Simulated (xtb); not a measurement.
**CH3BrF2Ge (SMILES F[CH](F)[GeH2][Br]): GFN2-xTB**

Wanted: a structure relaxation of CH3BrF2Ge. 

Program for the calculation: xtb 6.7.1.

8 further runs of the same task are left out: 8 set aside as unsound or not needed.

## Step 1: The structure to begin with

CH3BrF2Ge has 8 atoms, charge 0, and is taken as a singlet. As SMILES, `F[CH](F)[GeH2][Br]`. Geometry: a GFN2-xTB relaxation, a rough one for these elements and not checked as a minimum. This is one conformer, not always the lowest. The run starts from this shape.

Bond lengths: F1–C2 1.357 Å, C2–F3 1.356 Å, C2–Ge4 2.019 Å, Ge4–Br5 2.267 Å, C2–H6 1.099 Å, Ge4–H7 1.506 Å, Ge4–H8 1.508 Å. Some angles: F1–C2–F3 106.9°, F1–C2–Ge4 108.2°, F3–C2–Ge4 108.9°, C2–Ge4–Br5 106.1°, F1–C2–H6 107.7°, F3–C2–H6 107.7°, Ge4–C2–H6 116.9°, C2–Ge4–H7 110.5°, C2–Ge4–H8 110.7°, Br5–Ge4–H7 108.4°.

## Step 2: A structure relaxation at GFN2-xTB

.CHRG

```
0
```

.UHF

```
0
```

coord

```
$coord
      0.491631148583     -1.850098567792      3.187608924280  f
      1.346618836408     -0.163706974176      1.454673376214  c
      3.585698629694     -1.057528533863      0.585361564364  f
     -1.144474832857     -0.051684009509     -1.433489546357  ge
     -3.118048105633      3.740259329427     -1.157268278721  br
      1.720954684435      1.624106220548      2.444171769591  h
     -3.095352494876     -2.103567532888     -1.144437038335  h
      0.212953236984     -0.137798829008     -3.936601873775  h
$end
```

Run with:

```console
$ xtb coord --gfn2 --opt vtight | tee run.log
```

Standard output:

```text
* xtb version 6.7.1
[...]
          :  # basis functions                  35          :
[...]
          :  # electrons                        32          :
[...]
          :  Hamiltonian                  GFN2-xTB          :
[...]
          :  net charge                          0          :
          :  unpaired electrons                  0          :
[...]
   *** convergence criteria satisfied after 14 iterations ***
[...]
   *** GEOMETRY OPTIMIZATION CONVERGED AFTER 22 ITERATIONS ***
[...]
   *** convergence criteria satisfied after 3 iterations ***
[...]
         ::                     SUMMARY                     ::
         :::::::::::::::::::::::::::::::::::::::::::::::::::::
         :: total energy             -19.186423453670 Eh    ::
         :: gradient norm              0.000051632794 Eh/a0 ::
         :: HOMO-LUMO gap              6.401566062187 eV    ::
         ::.................................................::
         :: SCC energy               -19.241654106710 Eh    ::
         :: -> isotropic ES            0.020806709512 Eh    ::
         :: -> anisotropic ES         -0.000469032678 Eh    ::
         :: -> anisotropic XC         -0.020579684544 Eh    ::
         :: -> dispersion             -0.004863977111 Eh    ::
         :: repulsion energy           0.055230653040 Eh    ::
         :: add. restraining           0.000000000000 Eh    ::
         :: total charge              -0.000000000000 e     ::
         :::::::::::::::::::::::::::::::::::::::::::::::::::::
[...]
        16        2.0000           -0.4444797             -12.0949 (HOMO)
        17                         -0.2092264              -5.6933 (LUMO)
[...]
     #   Z          covCN         q      C6AA      α(0)
     1   9 f        0.797    -0.214    11.380     3.985
     2   6 c        3.366     0.234    20.535     7.098
     3   9 f        0.797    -0.215    11.386     3.986
     4  32 ge       3.615     0.201   168.171    23.308
     5  35 br       0.843    -0.117   188.017    22.108
     6   1 h        0.923     0.065     2.139     2.287
     7   1 h        0.936     0.023     2.690     2.564
     8   1 h        0.936     0.022     2.702     2.570
[...]
     #   Z sym  total        # sym  WBO       # sym  WBO       # sym  WBO
 ---------------------------------------------------------------------------
     1   9 f    1.093 --     2 c    0.954
     2   6 c    3.782 --     3 f    0.954     1 f    0.954     6 h    0.951
                             4 ge   0.762
     3   9 f    1.093 --     2 c    0.954
     4  32 ge   3.723 --     5 br   1.186     7 h    0.813     8 h    0.813
                             2 c    0.762
     5  35 br   1.351 --     4 ge   1.186
     6   1 h    0.996 --     2 c    0.951
     7   1 h    0.999 --     4 ge   0.813
     8   1 h    1.000 --     4 ge   0.813
 ---------------------------------------------------------------------------
[...]
molecular dipole:
                 x           y           z       tot (Debye)
 q only:       -0.465       0.160      -0.503
   full:        0.225      -0.929      -0.384       2.618
molecular quadrupole (traceless):
[...]
          | TOTAL ENERGY              -19.186423453670 Eh   |
          | GRADIENT NORM               0.000051632794 Eh/α |
          | HOMO-LUMO GAP               6.401566062187 eV   |
           -------------------------------------------------
[...]
```

Standard error:

```text
normal termination of xtb
```

Wall time 0.35 s (1 thread of Intel Xeon at 2.50GHz (Skylake/Cascade Lake), shared host).

The path in brief:

```csv
step,energy from the first frame kept (eV)
0,0.0000
1,0.0002
2,-0.0001
3,-0.0001
4,-0.0001
5,-0.0002
6,-0.0002
7,-0.0003
8,-0.0003
9,-0.0003
10,-0.0004
11,-0.0004
12,-0.0004
13,-0.0005
14,-0.0005
15,-0.0005
16,-0.0006
17,-0.0005
18,-0.0007
19,-0.0007
20,-0.0007
21,-0.0007
```

After the run. Bond lengths: F1–C2 1.357 Å, C2–F3 1.357 Å, C2–Ge4 2.020 Å, Ge4–Br5 2.268 Å, C2–H6 1.100 Å, Ge4–H7 1.507 Å, Ge4–H8 1.507 Å. Some angles: F1–C2–F3 106.9°, F1–C2–Ge4 108.6°, F3–C2–Ge4 108.7°, C2–Ge4–Br5 106.1°, F1–C2–H6 107.7°, F3–C2–H6 107.7°, Ge4–C2–H6 116.9°, C2–Ge4–H7 110.5°, C2–Ge4–H8 110.6°, Br5–Ge4–H7 108.1°.

## Step 3: What came out

At GFN2-xTB:

```
                      quantity          value
       total energy at the end   -19.18642 Eh
                 dipole moment         2.62 D
                   HOMO energy      -12.09 eV
                   LUMO energy       -5.69 eV
                 HOMO–LUMO gap        6.40 eV
             dispersion energy  -12.77 kJ/mol
mean polarisability (D4 model)     67.9 bohr³
```

What this shows: At the final geometry: Bond lengths: F1–C2 1.357 Å, C2–F3 1.357 Å, C2–Ge4 2.020 Å, Ge4–Br5 2.268 Å, C2–H6 1.100 Å, Ge4–H7 1.507 Å, Ge4–H8 1.507 Å. Some angles: F1–C2–F3 106.9°, F1–C2–Ge4 108.6°, F3–C2–Ge4 108.7°, C2–Ge4–Br5 106.1°, F1–C2–H6 107.7°, F3–C2–H6 107.7°, Ge4–C2–H6 116.9°, C2–Ge4–H7 110.5°, C2–Ge4–H8 110.6°, Br5–Ge4–H7 108.1°. The optimisation took 22 steps and changed the energy by -0.001 eV. Mulliken charges run from -0.21 on F3 to +0.23 on C2.
